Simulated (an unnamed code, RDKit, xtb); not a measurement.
# C4H5ClO2S: ranking a sample of isomers, part 2 of 2

Which of a sample of isomers of C4H5ClO2S is the most stable in the gas at 298.15 K, and what are its properties? The sample is small against all isomers, and the most stable one of this formula need not be in it.

xtb, the unnamed code and PySCF; isolated molecules. Earlier steps stand in the parts before.

**10. c360a at MP2/def2-TZVPP**

The input, input.yaml:

```yaml
crystal:
  periodic: [false, false, false]
  atoms:
    - {symbol: C, position_ang: [-2.119629, 2.535187, 0.345462]}
    - {symbol: C, position_ang: [-0.478611, 0.297527, -0.035641]}
    - {symbol: C, position_ang: [0.506499, -0.371044, -0.673226]}
    - {symbol: C, position_ang: [0.696523, -1.827256, -0.692529]}
    - {symbol: Cl, position_ang: [-1.755115, -0.486287, 0.805305]}
    - {symbol: O, position_ang: [0.007616, -2.666157, -0.168591]}
    - {symbol: O, position_ang: [1.791389, -2.141627, -1.410590]}
    - {symbol: S, position_ang: [-0.415077, 2.049390, 0.020874]}
    - {symbol: H, position_ang: [-2.795834, 2.192758, -0.449288]}
    - {symbol: H, position_ang: [-2.459480, 2.165744, 1.321134]}
    - {symbol: H, position_ang: [-2.100982, 3.633804, 0.357827]}
    - {symbol: H, position_ang: [1.242068, 0.220493, -1.222282]}
    - {symbol: H, position_ang: [1.855887, -3.108038, -1.385744]}
basis:
  gaussian:
    orbitals: def2-TZVPP
total_charge: 0
correlation:
  method: mp2
  frozen_orbitals: {C: 1, O: 1, H: 0, S: 5, Cl: 5}
```

On the command line:

```
$ dft run input.yaml --threads 4 --pin off --max-ram 7830MiB --events-out events.jsonl --progress --plain --runs-dir runs
```

The log of the run:

```text
Warning: RAYON_NUM_THREADS=4 ignored (pool sized by the plan → 4); use --threads N
Functional definition: HF
  name "HF"
  exchange = exact_x
  correlation = 0
2072 factors; integrals over basis functions are off by at most 1.1e-3 eV
mean field evaluation 1: about -31593.3465 eV, gradient 5.1e1 eV
mean field evaluation 2: about -31593.8598 eV, gradient 5.1e1 eV
mean field evaluation 4: about -31599.6796 eV, gradient 5.8e0 eV
mean field evaluation 8: about -31599.8405 eV, gradient 7.6e-1 eV
mean field evaluation 16: about -31599.8460 eV, gradient 2.2e-6 eV
mean field -31599.84597399 eV, -1161.2729203991 hartree, gradient 2.1e-6 eV, S^2 0.000000; 0 other end points of the search recorded, 0 dependent functions left out; unrestricted orbitals would lower it
16 core orbitals not correlated: weight in the atoms' cores, before any rotation towards them, 1.000 or more for the frozen orbitals, at most 0.000 for the correlated occupied ones
reference -31599.84597399 eV, -1161.2729203991 hartree; 23, 23 occupied and 301, 301 virtual orbitals, 2072 factors
second order -40.17206915 eV of doubles, -0.00000000 eV of singles
Total energy: -31640.01804314 eV, -1162.7492167108 hartree
```

Wall time 14 s (4 threads of Arm Neoverse V1, shared host); peak memory 1.2 GiB.

**11. c551b at CCSD(T)/def2-SVP**

The input, input.yaml:

```yaml
crystal:
  periodic: [false, false, false]
  atoms:
    - symbol: C
      position_ang: [-1.683037, -0.357719, 0.953643]
    - symbol: C
      position_ang: [-0.180731, 1.360248, 0.127408]
    - symbol: C
      position_ang: [-0.148627, 0.592040, -1.171576]
    - symbol: C
      position_ang: [-0.110677, -0.875561, -0.820582]
    - symbol: Cl
      position_ang: [1.288814, 1.037779, -2.116044]
    - symbol: O
      position_ang: [-1.254097, 0.906328, 0.938978]
    - symbol: O
      position_ang: [-1.190150, -1.200358, 0.043063]
    - symbol: S
      position_ang: [-2.813210, -0.844408, 2.017448]
    - symbol: H
      position_ang: [-0.343065, 2.434493, -0.029016]
    - symbol: H
      position_ang: [0.773452, 1.224292, 0.665139]
    - symbol: H
      position_ang: [-1.033663, 0.823115, -1.782484]
    - symbol: H
      position_ang: [0.845815, -1.116500, -0.325389]
    - symbol: H
      position_ang: [-0.217171, -1.517194, -1.704746]
basis:
  gaussian: {orbitals: def2-SVP}
correlation: {method: ccsd_t, frozen_orbitals: {C: 1, O: 1, H: 0, S: 5, Cl: 5}}
```

On the command line:

```
$ dft run input.yaml --threads 4 --pin off --max-ram 7830MiB --events-out events.jsonl --progress --plain --runs-dir runs
```

The log of the run, cut to the lines that bear on the results:

```text
Warning: RAYON_NUM_THREADS=4 ignored (pool sized by the plan → 4); use --threads N
[... 2 set-up lines as earlier in the session ...]
[...]
1420 factors; integrals over basis functions are off by at most 1.4e-3 eV
[...]
mean field -31581.64235368 eV, -1160.6039496915 hartree, gradient 2.4e-6 eV, S^2 0.000000; 0 other end points of the search recorded, 0 dependent functions left out
16 core orbitals not correlated: weight in the atoms' cores, before any rotation towards them, 1.000 or more for the frozen orbitals, at most 0.000 for the correlated occupied ones
reference -31581.64235368 eV, -1160.6039496915 hartree; 23, 23 occupied and 106, 106 virtual orbitals, 1420 factors
second order -31.41425114 eV of doubles, -0.00000000 eV of singles
cycle   1  -31.91550764 eV  change   -5.0e-1 eV  update   1.4e-1
[...]
cycle  10  -32.95806105 eV  change   -2.5e-5 eV  update   2.3e-5
perturbative correction -1.12176138 eV, -0.0412239705 hartree
Total energy: -31615.72217611 eV, -1161.8563600657 hartree
```

It took 42 s on 4 threads of Arm Neoverse V1, shared host; peak memory 1.2 GiB.

For c360a, c112a the log finds that unrestricted Hartree-Fock orbitals lie lower, a sign to watch the closed-shell reference there.

**12. Free energies and the winner**

Energies in kcal/mol from c360a; G adds the thermal terms to the CCSD(T)/def2-SVP + MP2/def2-TZVPP - MP2/def2-SVP energy. The columns left of the relaxed level are at the tight-binding geometries.

```
label              SMILES     spin  GFN2-xTB  HF/STO-3G  r2SCAN-D4/def2-SVP  PBE0-D3(BJ)/def2-SVP  HF/def2-SVP  MP2/def2-SVP  CCSD(T)/def2-SVP + MP2/def2-TZVPP - MP2/def2-SVP     G  share at equilibrium     T1
c360a   CS/C(Cl)=C/C(=O)O  singlet       0.0        0.0                 0.0                   0.0          0.0           0.0                                               0.0   0.0               100.0 %  0.014
c551b      S=C1OCC(Cl)CO1  singlet     -12.1      -26.5                10.8                   8.8          7.9          13.2                                              12.9  16.7               < 0.1 %  0.014
c112a  O=S1(=O)CC=C(Cl)C1  singlet      11.4      224.6                53.8                  52.0         68.0          56.8                                              20.1  23.4               < 0.1 %  0.015
```

Lowest found: c360a, `CS/C(Cl)=C/C(=O)O`, a singlet. Bond lengths: C2–C3 1.351 Å, C3–C4 1.469 Å, C2–Cl5 1.718 Å, C4–O6 1.205 Å, C4–O7 1.347 Å, C1–S8 1.802 Å, C2–S8 1.754 Å, C1–H9 1.098 Å, C1–H10 1.097 Å, C1–H11 1.099 Å, C3–H12 1.092 Å, O7–H13 0.969 Å. Some angles: C2–C3–C4 126.3°, C3–C2–Cl5 123.2°, C3–C2–S8 118.9°, Cl5–C2–S8 117.8°, C3–C4–O6 127.6°, C3–C4–O7 110.1°, O6–C4–O7 122.3°, C1–S8–C2 103.9°, C2–C3–H12 117.4°, C4–C3–H12 116.3°.

```xyz
13

C    -2.1196    2.5352    0.3455
C    -0.4786    0.2975   -0.0356
C     0.5065   -0.3710   -0.6732
C     0.6965   -1.8273   -0.6925
Cl   -1.7551   -0.4863    0.8053
O     0.0076   -2.6662   -0.1686
O     1.7914   -2.1416   -1.4106
S    -0.4151    2.0494    0.0209
H    -2.7958    2.1928   -0.4493
H    -2.4595    2.1657    1.3211
H    -2.1010    3.6338    0.3578
H     1.2421    0.2205   -1.2223
H     1.8559   -3.1080   -1.3857
```

**13. Results**

What follows sums up all 2 parts.

| quantity | value |
| --- | --- |
| lowest structure found | CS/C(Cl)=C/C(=O)O, singlet |
| next finalist | S=C1OCC(Cl)CO1, singlet, 16.7 kcal/mol higher in G |
| share at equilibrium, among the finalists | 100.0 % |
| funnel | 14 starts, 13 minima at GFN2-xTB, 9 screening runs, 3 relaxed, 3 ranked |

In words: `CS/C(Cl)=C/C(=O)O` comes out lowest. The margin of 16.7 kcal/mol over the next finalist is beyond the usual error of the last level; it says nothing of structures that weren't ranked. r2SCAN-D4/def2-SVP, PBE0-D3(BJ)/def2-SVP, HF/def2-SVP and MP2/def2-SVP already put its bonding pattern lowest among the structures in one piece; GFN2-xTB and HF/STO-3G favour the singlet S=C1OCC(Cl)CO1. Lowest found is not proven lowest: the search is finite, and each finalist counts with one conformer. Only 7 drawn patterns were tried, so whole families of isomers are missing, and the result ranks this sample alone.
